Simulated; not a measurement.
# TlPt2: a trial structure relaxed

Where does TlPt2 go from the start given, AlB2 type (P6/mmm, No. 191)?

Computed with an electronic-structure code (DFT PBE, scalar-relativistic, plane waves, PAW, unless a step's input says otherwise).

### Step 1. The structure to begin with

It takes space group P6/mmm (No. 191, hexagonal). Conventional cell: a = 3.908 Å, b = 3.908 Å, c = 4.219 Å, α = 90.00°, β = 90.00°, γ = 120.00°. Tl (site symmetry 6/mmm) has 12 Pt at 3.09 Å as nearest neighbours. Pt (site symmetry -6m2) has 3 Pt at 2.26 Å as nearest neighbours.

Coordinates:

```xyz
3
Lattice="3.9077 0.0000 0.0000 -1.9539 3.3842 0.0000 0.0000 0.0000 4.2193" Properties=species:S:1:pos:R:3 pbc="T T T"
Tl    0.0000    0.0000    0.0000
Pt    0.0000    2.2561    2.1097
Pt    1.9539    1.1281    2.1097
```

### Step 2. A first look at the start

input.yaml

```yaml
crystal:
  lattice:
    - [3.9077277075, 0.0, 0.0]
    - [-1.9538638537, 3.3841914658, 0.0]
    - [0.0, 0.0, 4.2193073254]
  atoms:
    - { symbol: Tl, position: [0.0, 0.0, 0.0] }
    - { symbol: Pt, position: [0.3333333333, 0.6666666667, 0.5] }
    - { symbol: Pt, position: [0.6666666667, 0.3333333333, 0.5] }
basis:
  ecutwfc: 420
kpoints:
  mp_grid: { grid: [6, 6, 4] }
hamiltonian:
  xc: pbe
scf:
  occupations: { method: gaussian, width: 0.1 }
  lower_state_search: "off"
output:
  forces: true
  stress: true
  eigenvalues: true
```

Command:

```bash
> dft run input.yaml --threads 1 --pin off --max-ram 2560MiB --backend cpu --events-out ev --progress --plain --runs-dir out
```

The log of the run (excerpt; [...] marks lines left out):

```text
Warning: RAYON_NUM_THREADS=1 ignored (pool sized by the plan → 1); use --threads N
[...]
Pseudopotentials: kind: paw
Pseudopotential: Tl, paw, valence charge 13, recommended cutoff 420 eV (normal), Tl.paw
Pseudopotential: Pt, paw, valence charge 18, recommended cutoff 420 eV (normal), Pt.paw
Functional definition: PBE
[...]
Crystal: 3 atoms, lattice volume = 55.798 Å³
Basis set: ecut = 420 eV, 1107 PW (Γ), exchange–correlation on 54×54×60 points (8 copies of the dense FFT grid, shifted against one another)
Bands: 30, of which v1, the nominal top of the filled ones, is band 25 counted from 1 (24 counted from 0)
Symmetry: 24 space group operations
Space group: P6/mmm (ITA 191), of the structure as read, at distance tolerance 3.8e-5 Å
[...]
SCF iter   8: F=-36487.050460 eV  HF=-36487.050460 eV  |F-HF|=1.06e-9  |Δ(HF+E_count)|=   7.49e-8  Δρ=3.99e-6  dr2=8.09e-9  ethr=2.04e-10  ⟨swp⟩=8.1  Hψ=2500  notcnv=0
[...]
SCF converged after 8 iterations
Free energy (F): -36487.050460 eV
[...]
E sigma→0 (E₀):  -36487.039497 eV
Entropy (-TS):   -0.021925 eV (-7.308 meV/atom)
Fermi energy:    18.018686 eV
[...]
--- Forces (eV/Å), atoms counted from 1 ---
  atom   1  Tl     0.00000000     0.00000000     0.00000000
  atom   2  Pt    -0.00000000     0.00000000     0.00000000
  atom   3  Pt     0.00000000     0.00000000     0.00000000
[...]
--- Stress (GPa, compression-positive) ---
       69.863909       0.000000       0.000000
        0.000000      69.863909       0.000000
        0.000000       0.000000       2.546982
  P = ⅓ Tr σ = 47.4249 GPa (474.249 kbar)
--- Band table (eV; the first three rows and the last of 21) ---
[...]
```

Run time: 2 s. Hardware: 1 thread of Intel Xeon Platinum 8488C (Sapphire Rapids), shared host; peak memory 0.36 GiB.

The probe gives pressure 47.4 GPa, largest force 0.00 eV/Å, gap on this mesh none (metal). With stress or forces this large, a rough relaxation on a coarse mesh goes ahead of the careful one.

### Step 3. Rough relaxation on the coarse mesh

input.yaml: that of step 2 with these lines changed.

```diff
@@ -22 +22,6 @@
   eigenvalues: true
+relax:
+  adjacent_minimum: "off"
+  f_tol: 0.04
+  max_steps: 70
+  cell: { stress_tol: 0.4 }
```

Command:

```bash
> dft run input.yaml --threads 1 --pin off --max-ram 2560MiB --backend cpu --events-out ev --progress --plain --runs-dir out
```

The log of the run:

```text
Warning: RAYON_NUM_THREADS=1 ignored (pool sized by the plan → 1); use --threads N
Engine: dft, x86_64-unknown-linux-gnu
[... 4 set-up lines as earlier in the session ...]
  parameter kappa = 0.804
  parameter beta = 0.06672455060314922
  exchange = pbe_x(kappa = kappa, mu = beta*pi^2/3)
  correlation = pbe_c(beta = beta)
Crystal: 3 atoms, lattice volume = 55.798 Å³
Basis set: ecut = 420 eV, 1107 PW (Γ), exchange–correlation on 54×54×60 points (8 copies of the dense FFT grid, shifted against one another)
Bands: 30, of which v1, the nominal top of the filled ones, is band 25 counted from 1 (24 counted from 0)
[... 2 set-up lines as earlier in the session ...]
k-points: 21 of 144
Non-local potential: Tl, projectors of the file, l = 0: 2, l = 1: 2, l = 2: 2, l = 3: 1
Non-local potential: Pt, projectors of the file, l = 0: 3, l = 1: 2, l = 2: 2, l = 3: 1
PAW form: soft (Blöchl's): semilocal exchange-correlation on the pseudo side does not see the compensation charge
PAW one-centre angular grid: Tl, 590 points (default); XC on 64 Gauss nodes
PAW one-centre angular grid: Pt, 590 points (default); XC on 64 Gauss nodes
Initial density: superposition of atomic densities (neutral atoms: chi_scale 0, normalization atom), corrected by the library's trained network
Initial wavefunctions: pseudopotential atomic-orbital guess
Functional: x = pbe(κ = 0.804, μ = 0.2195149727645171), c = pbe(β = 0.06672455060314922)
SCF iter   1: F=—  HF=-36487.107652 eV  |F-HF|=—  |Δ(HF+E_count)|=         —  Δρ=1.59e-2  dr2=1.86e-1  ethr=1.77e-3  ⟨swp⟩=5.5  Hψ=2479  notcnv=0
preconditioner: auto → Kerker (q_TF=auto, 2.670 Å⁻¹)  [metal: Δε(μ)=0.080 eV  Ē_g=11.117 eV  σ=0.100 eV  W_gap=0.40  n_scr=20 (ndim 8)  ℏωp=28.6 eV  f_vac=0.000  D(μ)=2.96/eV (n_scr^D=22)]
SCF iter   2: F=—  HF=-36487.071866 eV  |F-HF|=—  |Δ(HF+E_count)|=   3.58e-2  Δρ=9.38e-3  dr2=6.35e-2  ethr=3.80e-4  ⟨swp⟩=1.0  Hψ=798  notcnv=0  defer=2
SCF iter   3: F=—  HF=-36487.051825 eV  |F-HF|=—  |Δ(HF+E_count)|=   2.00e-2  Δρ=2.39e-3  dr2=4.27e-3  ethr=1.30e-4  ⟨swp⟩=2.3  Hψ=951  notcnv=0  defer=2
SCF iter   4: F=—  HF=-36487.050843 eV  |F-HF|=—  |Δ(HF+E_count)|=   9.83e-4  Δρ=8.54e-4  dr2=1.30e-3  ethr=8.72e-6  ⟨swp⟩=1.1  Hψ=608  notcnv=0  defer=2
SCF iter   5: F=—  HF=-36487.050456 eV  |F-HF|=—  |Δ(HF+E_count)|=   3.86e-4  Δρ=2.95e-4  dr2=6.27e-5  ethr=2.65e-6  ⟨swp⟩=2.0  Hψ=839  notcnv=0  defer=2
SCF iter   6: F=—  HF=-36487.050460 eV  |F-HF|=—  |Δ(HF+E_count)|=   4.05e-6  Δρ=8.20e-5  dr2=3.21e-6  ethr=1.28e-7  ⟨swp⟩=2.1  Hψ=871  notcnv=0  defer=4
SCF iter   7: F=—  HF=-36487.050460 eV  |F-HF|=—  |Δ(HF+E_count)|=   4.18e-8  Δρ=2.99e-5  dr2=3.63e-7  ethr=6.55e-9  ⟨swp⟩=2.4  Hψ=1037  notcnv=0  defer=4
SCF iter   8: F=-36487.050460 eV  HF=-36487.050460 eV  |F-HF|=1.06e-9  |Δ(HF+E_count)|=   7.49e-8  Δρ=3.99e-6  dr2=8.08e-9  ethr=2.04e-10  ⟨swp⟩=8.0  Hψ=2480  notcnv=0
SCF 1 converged in 8 iterations: F = -36487.050460 eV  dr2 = 8.08e-9
relax step   1: F+E_penalty+E_count = -36487.05046007 eV  Δ(F+E_penalty+E_count) = +0.000e0 eV  max|allowed force component| = 5.551e-17 eV/Å  Δτ_max = 0.0000 Å  P = +47.425 GPa  Ω = 55.798 Å³  (8 SCF iters, dr2 threshold 1.00e-7 eV, accepted)
Crystal: 3 atoms, lattice volume = 61.469 Å³
Basis set: ecut = 420 eV, 1191 PW (Γ), exchange–correlation on 54×54×60 points (8 copies of the dense FFT grid, shifted against one another)
Initial density: handed on by an earlier stage of this run
Initial wavefunctions: those handed on with the density
iter 1 solved again at ethr=1.01e-4 eV; its pass at ethr=3.10e-3 eV (dr2=4.94e-2 eV) is discarded
SCF iter   1: F=—  HF=-36488.720492 eV  |F-HF|=—  |Δ(HF+E_count)|=         —  Δρ=8.48e-3  dr2=5.03e-2  ethr=1.01e-4  ⟨swp⟩=1.0  Hψ=3446  notcnv=0
preconditioner: auto → Kerker (q_TF=auto, 2.627 Å⁻¹)  [metal: Δε(μ)=0.044 eV  Ē_g=10.309 eV  σ=0.100 eV  W_gap=0.24  n_scr=20 (ndim 8)  ℏωp=27.2 eV  f_vac=0.000  D(μ)=3.29/eV (n_scr^D=28)]
SCF iter   2: F=—  HF=-36488.715522 eV  |F-HF|=—  |Δ(HF+E_count)|=   4.97e-3  Δρ=4.85e-3  dr2=1.94e-2  ethr=1.01e-4  ⟨swp⟩=1.0  Hψ=630  notcnv=0
SCF iter   3: F=—  HF=-36488.711812 eV  |F-HF|=—  |Δ(HF+E_count)|=   3.71e-3  Δρ=7.70e-4  dr2=6.80e-4  ethr=3.96e-5  ⟨swp⟩=1.5  Hψ=652  notcnv=0
SCF iter   4: F=—  HF=-36488.711618 eV  |F-HF|=—  |Δ(HF+E_count)|=   1.94e-4  Δρ=1.98e-4  dr2=3.32e-5  ethr=1.39e-6  ⟨swp⟩=1.8  Hψ=720  notcnv=0
SCF iter   5: F=—  HF=-36488.711598 eV  |F-HF|=—  |Δ(HF+E_count)|=   2.06e-5  Δρ=5.23e-5  dr2=1.35e-6  ethr=6.77e-8  ⟨swp⟩=2.1  Hψ=825  notcnv=0
SCF iter   6: F=-36488.711598 eV  HF=-36488.711598 eV  |F-HF|=2.90e-9  |Δ(HF+E_count)|=   3.83e-7  Δρ=1.07e-5  dr2=8.70e-8  ethr=6.12e-10  ⟨swp⟩=5.1  Hψ=2454  notcnv=0
SCF 2 converged in 6 iterations: F = -36488.711598 eV  dr2 = 8.70e-8
relax step   2: F+E_penalty+E_count = -36488.71159816 eV  Δ(F+E_penalty+E_count) = -1.661e0 eV  max|allowed force component| = 8.018e-17 eV/Å  Δτ_max = 0.0000 Å  P = +17.538 GPa  Ω = 61.469 Å³  energy of the carried Pulay correction = -3.218e-3 eV  (6 SCF iters, dr2 threshold 3.00e-7 eV, accepted)
Crystal: 3 atoms, lattice volume = 62.816 Å³
Basis set: ecut = 420 eV, 1207 PW (Γ), exchange–correlation on 54×54×60 points (8 copies of the dense FFT grid, shifted against one another)
iter 1 solved again at ethr=1.64e-5 eV; its pass at ethr=3.10e-3 eV (dr2=8.02e-3 eV) is discarded
SCF iter   1: F=—  HF=-36489.306702 eV  |F-HF|=—  |Δ(HF+E_count)|=         —  Δρ=5.40e-3  dr2=7.99e-3  ethr=1.64e-5  ⟨swp⟩=1.7  Hψ=3366  notcnv=0
preconditioner: auto → Resta (q_TF=auto, 2.618 Å⁻¹)  ε∞=8.2  [insulator: Δε(μ)=0.150 eV  Ē_g=10.059 eV  σ=0.100 eV  W_gap=0.65  n_scr=20 (ndim 8)  ℏωp=26.9 eV  f_vac=0.000  D(μ)=2.02/eV (n_scr^D=20)  ε∞_Penn≈8.2]
SCF iter   2: F=—  HF=-36489.305657 eV  |F-HF|=—  |Δ(HF+E_count)|=   1.04e-3  Δρ=2.80e-3  dr2=2.62e-3  ethr=1.63e-5  ⟨swp⟩=1.0  Hψ=630  notcnv=0
SCF iter   3: F=—  HF=-36489.305237 eV  |F-HF|=—  |Δ(HF+E_count)|=   4.20e-4  Δρ=4.20e-4  dr2=2.04e-4  ethr=5.35e-6  ⟨swp⟩=2.4  Hψ=1157  notcnv=0
SCF iter   4: F=—  HF=-36489.305214 eV  |F-HF|=—  |Δ(HF+E_count)|=   2.38e-5  Δρ=1.17e-4  dr2=1.46e-5  ethr=4.16e-7  ⟨swp⟩=2.2  Hψ=853  notcnv=0
SCF iter   5: F=—  HF=-36489.305214 eV  |F-HF|=—  |Δ(HF+E_count)|=   6.94e-7  Δρ=2.81e-5  dr2=5.23e-7  ethr=2.98e-8  ⟨swp⟩=2.0  Hψ=882  notcnv=0
SCF iter   6: F=-36489.305215 eV  HF=-36489.305215 eV  |F-HF|=1.49e-9  |Δ(HF+E_count)|=   2.27e-7  Δρ=4.28e-6  dr2=1.06e-8  ethr=6.12e-10  ⟨swp⟩=5.1  Hψ=2415  notcnv=0
SCF 3 converged in 6 iterations: F = -36489.305215 eV  dr2 = 1.06e-8
relax step   3: F+E_penalty+E_count = -36489.30521454 eV  Δ(F+E_penalty+E_count) = -5.936e-1 eV  max|allowed force component| = 1.110e-16 eV/Å  Δτ_max = 0.0000 Å  P = +5.998 GPa  Ω = 62.816 Å³  energy of the carried Pulay correction = -4.300e-3 eV  (6 SCF iters, dr2 threshold 3.00e-7 eV, accepted)
[... 10 lines left out ...]
relax step   4: F+E_penalty+E_count = -36489.46555082 eV  Δ(F+E_penalty+E_count) = -1.603e-1 eV  max|allowed force component| = 2.220e-16 eV/Å  Δτ_max = 0.0000 Å  P = +1.641 GPa  Ω = 62.295 Å³  energy of the carried Pulay correction = -4.385e-3 eV  (6 SCF iters, dr2 threshold 3.00e-7 eV, accepted)
[... 12 lines left out ...]
relax step   5: F+E_penalty+E_count = -36489.49440916 eV  Δ(F+E_penalty+E_count) = -2.886e-2 eV  max|allowed force component| = 1.419e-16 eV/Å  Δτ_max = 0.0000 Å  P = +0.323 GPa  Ω = 61.391 Å³  energy of the carried Pulay correction = -4.139e-3 eV  (6 SCF iters, dr2 threshold 3.00e-7 eV, accepted)
[... 12 lines left out ...]
relax step   6: F+E_penalty+E_count = -36489.49477711 eV  Δ(F+E_penalty+E_count) = -3.679e-4 eV  max|allowed force component| = 1.634e-16 eV/Å  Δτ_max = 0.0000 Å  P = +0.068 GPa  Ω = 61.348 Å³  energy of the carried Pulay correction = -4.140e-3 eV  (6 SCF iters, dr2 threshold 3.00e-7 eV, accepted)
[... 12 lines left out ...]
relax step   7: F+E_penalty+E_count = -36489.50759685 eV  Δ(F+E_penalty+E_count) = -1.282e-2 eV  max|allowed force component| = 9.869e-17 eV/Å  Δτ_max = 0.0000 Å  P = +0.466 GPa  Ω = 61.348 Å³  stress off target by 6.71e-1 GPa  SCF on the basis re-selected at this cell (its energy is not comparable with the rows above)  (6 SCF iters)
[... 13 lines left out ...]
relax step   8: F+E_penalty+E_count = -36489.50795805 eV  Δ(F+E_penalty+E_count) = -3.612e-4 eV  max|allowed force component| = 9.869e-17 eV/Å  Δτ_max = 0.0000 Å  P = -0.112 GPa  Ω = 61.545 Å³  energy of the carried Pulay correction = -1.090e-4 eV  (6 SCF iters, dr2 threshold 3.00e-7 eV, accepted)
iter 1 solved again at ethr=1.13e-7 eV; its pass at ethr=3.10e-3 eV (dr2=5.51e-5 eV) is discarded
SCF iter   1: F=—  HF=-36489.508067 eV  |F-HF|=—  |Δ(HF+E_count)|=         —  Δρ=4.01e-5  dr2=3.51e-8  ethr=1.13e-7  ⟨swp⟩=3.0  Hψ=3808  notcnv=0
preconditioner: auto → Resta (q_TF=auto, 2.627 Å⁻¹)  ε∞=8.3  [insulator: Δε(μ)=0.283 eV  Ē_g=10.089 eV  σ=0.100 eV  W_gap=0.75  n_scr=20 (ndim 8)  ℏωp=27.2 eV  f_vac=0.000  D(μ)=1.52/eV (n_scr^D=8)  ε∞_Penn≈8.3]
SCF iter   2: F=—  HF=-36489.508065 eV  |F-HF|=—  |Δ(HF+E_count)|=   1.47e-6  Δρ=2.03e-5  dr2=8.64e-9  ethr=7.16e-11  ⟨swp⟩=2.1  Hψ=1134  notcnv=0
iter 3 did not close the SCF: its close was put off for the readings that it lacked (scf_convergence_deferred on its scf_iter line)
SCF iter   3: F=-36489.508067 eV  HF=-36489.508067 eV  |F-HF|=1.59e-9  |Δ(HF+E_count)|=   1.38e-6  Δρ=8.30e-7  dr2=7.27e-11  ethr=1.76e-11  ⟨swp⟩=2.4  Hψ=1068  notcnv=0
iter 4 did not close the SCF: its close was put off for the readings that it lacked (scf_convergence_deferred on its scf_iter line)
SCF iter   4: F=-36489.508067 eV  HF=-36489.508067 eV  |F-HF|=2.91e-11  |Δ(HF+E_count)|=   1.60e-9  Δρ=1.99e-7  dr2=1.06e-11  ethr=1.00e-12  ⟨swp⟩=1.0  Hψ=630  notcnv=0
iter 5 did not close the SCF: its close was put off for the readings that it lacked (scf_convergence_deferred on its scf_iter line)
SCF iter   5: F=-36489.508067 eV  HF=-36489.508067 eV  |F-HF|=0.00e0  |Δ(HF+E_count)|=  2.91e-11  Δρ=1.89e-8  dr2=1.74e-13  ethr=1.00e-12  ⟨swp⟩=1.0  Hψ=630  notcnv=0
iter 6 did not close the SCF: its close was put off for the readings that it lacked (scf_convergence_deferred on its scf_iter line)
SCF iter   6: F=-36489.508067 eV  HF=-36489.508067 eV  |F-HF|=1.46e-11  |Δ(HF+E_count)|=  1.46e-11  Δρ=5.74e-9  dr2=2.35e-14  ethr=1.00e-12  ⟨swp⟩=1.0  Hψ=630  notcnv=0
SCF iter   7: F=-36489.508067 eV  HF=-36489.508067 eV  |F-HF|=0.00e0  |Δ(HF+E_count)|=  7.28e-12  Δρ=1.20e-9  dr2=9.45e-16  ethr=1.00e-12  ⟨swp⟩=1.0  Hψ=1344  notcnv=0
SCF 9 converged in 7 iterations: F = -36489.508067 eV  dr2 = 9.45e-16
relax step   9: F+E_penalty+E_count = -36489.50806652 eV  Δ(F+E_penalty+E_count) = -1.085e-4 eV  max|allowed force component| = 7.401e-17 eV/Å  Δτ_max = 0.0000 Å  P = -0.114 GPa  Ω = 61.545 Å³  stress off target by 1.21e-1 GPa  SCF on the basis re-selected at this cell (its energy is not comparable with the rows above)  (7 SCF iters)
basis re-selected at this cell: Δ(F+E_penalty+E_count) = -1.085e-4 eV, ΔP = -0.002 GPa vs the last step (what re-selecting the basis moved, of the pressure what is left beyond the Pulay correction that the steps carried, after the strain that the cell walked since its last selection, with what the two solves' SCF thresholds leave and, on support functions, any second-order correction that the steps lacked; it is no measure of the basis error at this ecutwfc). This SCF's stress stands 1.21e-1 GPa from its target on what of the cell is left free (relax.cell.stress_tol is 4.00e-1 GPa) and its largest allowed force component is 7.40e-17 eV/Å (relax.f_tol is 4.00e-2 eV/Å): within both
SCF converged after 7 iterations
Free energy (F): -36489.508067 eV
Harris-Foulkes:  -36489.508067 eV  (|F-HF|=0.00e0)
Internal energy: -36489.500466 eV  (E = F + TS)
E sigma→0 (E₀):  -36489.504266 eV
Entropy (-TS):   -0.007601 eV (-2.534 meV/atom)
Fermi energy:    15.583877 eV
--- Per-component energies (eV) ---
  E_band       = -435.201295
  E_kinetic    = 1613.171903
  E_local      = -4807.725069  (includes V_loc(G=0)·N_el)
  E_nonlocal   = 718.901582
  E_hartree    = 1822.137081
  E_xc         = -751.815304
  E_vxc        = -744.782885  (∫ρ·V_xc dr)
  E_paw        = -29077.801955  (= ΣΔE_a)
  E_vpaw       = -859.041434  (= ΣTr[D̂ρ^β])
  E_aug_tail   = 0.000446  (compensation charges beyond the density's cutoff)
  E_ewald      = -6006.369150
  E_smearing   = -0.007601  (= −TS)
  E_closure    = 0.000000  (closes the sum)
  Σ components = -36489.508067   (vs F -36489.508067, Δ=0.00e0)
--- Forces (eV/Å), atoms counted from 1 ---
  atom   1  Tl     0.00000000     0.00000000     0.00000000
  atom   2  Pt    -0.00000000     0.00000000     0.00000000
  atom   3  Pt     0.00000000    -0.00000000     0.00000000
  max |Σ_I F_I| component: 2.78e-17 eV/Å
--- Stress (GPa, compression-positive) ---
       -0.120622       0.000000       0.000000
        0.000000      -0.120622       0.000000
        0.000000       0.000000      -0.101431
  P = ⅓ Tr σ = -0.1142 GPa (-1.142 kbar)
--- Band table (eV; the first three rows and the last of 21) ---
  k-point 0: bands = ["-82.3025", "-82.2460", "-36.9244", "-36.9244", "-36.5134", "-36.5134", "-36.1708", "-36.0789", "4.2961", "4.5330", "4.5330", "4.5605", "4.5605", "6.1480", "11.6097", "11.9688", "11.9688", "12.2908", "12.2908", "12.5654", "12.5654", "13.8657", "14.7468", "14.7468", "17.0196", "19.0039", "20.9455", "20.9455", "21.6256", "21.6256"]
  k-point 1: bands = ["-82.3024", "-82.2460", "-36.9241", "-36.9241", "-36.5133", "-36.5133", "-36.1750", "-36.0824", "4.4669", "4.4669", "4.4900", "4.5113", "4.5113", "6.8977", "11.2728", "12.2894", "12.2894", "12.3280", "12.3280", "12.4516", "12.4516", "14.3774", "14.3774", "14.4933", "15.1194", "19.4594", "21.4120", "21.4120", "22.3261", "22.3261"]
  k-point 2: bands = ["-82.3023", "-82.2459", "-36.9238", "-36.9238", "-36.5130", "-36.5130", "-36.1792", "-36.0858", "4.3775", "4.3775", "4.4895", "4.4895", "4.6699", "8.6827", "9.5168", "12.2696", "12.2696", "12.3657", "12.3657", "12.8282", "12.8282", "13.8819", "13.8819", "14.2059", "15.2719", "21.0356", "21.6171", "21.9553", "21.9553", "23.1960"]
  k-point 20: bands = ["-82.2742", "-82.2742", "-36.9686", "-36.7200", "-36.7200", "-36.4665", "-36.1326", "-36.1326", "4.3554", "4.3554", "4.5870", "4.5870", "4.7321", "9.2454", "10.0298", "11.2703", "11.2703", "12.0562", "12.0562", "14.6301", "14.6301", "14.6969", "14.7422", "15.0068", "16.0645", "16.0645", "16.1829", "17.8405", "17.8405", "26.3782"]
--- Relaxed structure (7 steps of the walk, 7 accepted, 2 SCFs on fresh bases) ---
  F+E_penalty+E_count = -36489.50806652 eV   max|allowed force component| = 7.401e-17 eV/Å   (the final SCF, on the basis selected at the relaxed cell)
  cell:  # Å, volume = 61.5455 Å³
    - [4.410280825502863, -3.257993883700646e-11, 0.0]
    - [-2.205140412723216, 3.819415232725174, 0.0]
    - [0.0, 0.0, 3.653701465692201]
  atoms:
    - { symbol: Tl, position: [-3.177401200099444e-34, 9.010687218319847e-35, 0.0] }
    - { symbol: Pt, position: [0.3333333333333333, 0.6666666666666667, 0.5] }
    - { symbol: Pt, position: [0.6666666666666667, 0.3333333333333333, 0.5] }
```

It took 20 s on 1 thread of Intel Xeon Platinum 8488C (Sapphire Rapids), shared host; peak memory 0.39 GiB.

The steps of the relaxation:

```csv
step,energy from step 1 (eV/cell),largest force component (eV/Å),pressure (GPa),volume (Å³)
1,0.0000,0.0000,47.42,55.80
2,-1.6611,0.0000,17.54,61.47
3,-2.2548,0.0000,6.00,62.82
4,-2.4151,0.0000,1.64,62.30
5,-2.4439,0.0000,0.32,61.39
6,-2.4443,0.0000,0.07,61.35
7,-2.4571,0.0000,0.47,61.35
8,-2.4575,0.0000,-0.11,61.55
9,-2.4576,0.0000,-0.11,61.55
```

Step 1 is the start. Steps 7, 9 each repeat the geometry before them on a plane-wave basis chosen anew, so the energy can jump there without any move.

|  | before | after | change |
| --- | --- | --- | --- |
| a (Å) | 3.908 | 4.410 | +12.9 % |
| b (Å) | 3.908 | 4.410 | +12.9 % |
| c (Å) | 4.219 | 3.654 | -13.4 % |
| volume (Å³/atom) | 18.60 | 20.52 | +10.3 % |
| shortest distance (Å) | 2.256 | 2.546 | +12.9 % |
| space group (0.01 Å) | P6/mmm | P6/mmm | same |

The run keeps the 24 symmetry operations of the start, so it could not have lowered the symmetry.

### Step 4. Coarse relaxation

input.yaml: that of step 3 with these lines changed.

```diff
@@ -2,5 +2,5 @@
   lattice:
-    - [3.9077277075, 0.0, 0.0]
-    - [-1.9538638537, 3.3841914658, 0.0]
-    - [0.0, 0.0, 4.2193073254]
+    - [4.4102808255, 0.0, 0.0]
+    - [-2.2051404128, 3.8194152327, 0.0]
+    - [0.0, 0.0, 3.6537014657]
   atoms:
@@ -12,3 +12,3 @@
 kpoints:
-  mp_grid: { grid: [6, 6, 4] }
+  mp_grid: { grid: [6, 6, 6] }
 hamiltonian:
```

Command:

```bash
> dft run input.yaml --threads 1 --pin off --max-ram 2560MiB --backend cpu --events-out ev --progress --plain --runs-dir out
```

The log of the run (excerpt; [...] marks lines left out):

```text
Warning: RAYON_NUM_THREADS=1 ignored (pool sized by the plan → 1); use --threads N
[...]
[... 4 set-up lines as earlier in the session ...]
[...]
Crystal: 3 atoms, lattice volume = 61.545 Å³
[...]
  F+E_penalty+E_count = -36489.50389081 eV   max|allowed force component| = 1.634e-16 eV/Å   (the final SCF, on the basis selected at the relaxed cell)
  cell:  # Å, volume = 61.5455 Å³
    - [4.410280825496302, 2.88674275895913e-11, 0.0]
    - [-2.2051404127731513, 3.819415232688769, 0.0]
    - [0.0, 0.0, 3.6537014657]
  atoms:
    - { symbol: Tl, position: [0.0, 0.0, 0.0] }
    - { symbol: Pt, position: [0.3333333333333333, 0.6666666666666666, 0.49999999999999994] }
    - { symbol: Pt, position: [0.6666666666666667, 0.3333333333333333, 0.49999999999999994] }
```

Wall time 5 s (1 thread of Intel Xeon Platinum 8488C (Sapphire Rapids), shared host); peak memory 0.4 GiB.

Relaxation path:

| step | energy from step 1 (eV/cell) | largest force component (eV/Å) | pressure (GPa) | volume (Å³) |
| --- | --- | --- | --- | --- |
| 1 | 0.0000 | 0.0000 | -0.33 | 61.55 |
| 2 | 0.0000 | 0.0000 | -0.33 | 61.55 |

Step 1 is the start. Step 2 repeats the geometry before it on a plane-wave basis chosen anew for that cell, so its energy need not be comparable with the rows above.

|  | before | after | change |
| --- | --- | --- | --- |
| a (Å) | 4.410 | 4.410 | 0.0 % |
| b (Å) | 4.410 | 4.410 | 0.0 % |
| c (Å) | 3.654 | 3.654 | 0.0 % |
| volume (Å³/atom) | 20.52 | 20.52 | 0.0 % |
| shortest distance (Å) | 2.546 | 2.546 | 0.0 % |
| space group (0.01 Å) | P6/mmm | P6/mmm | same |

Forces and stress were held to the start's 24 operations: a distortion of lower symmetry was not tested.

[end of part 1 of 4]
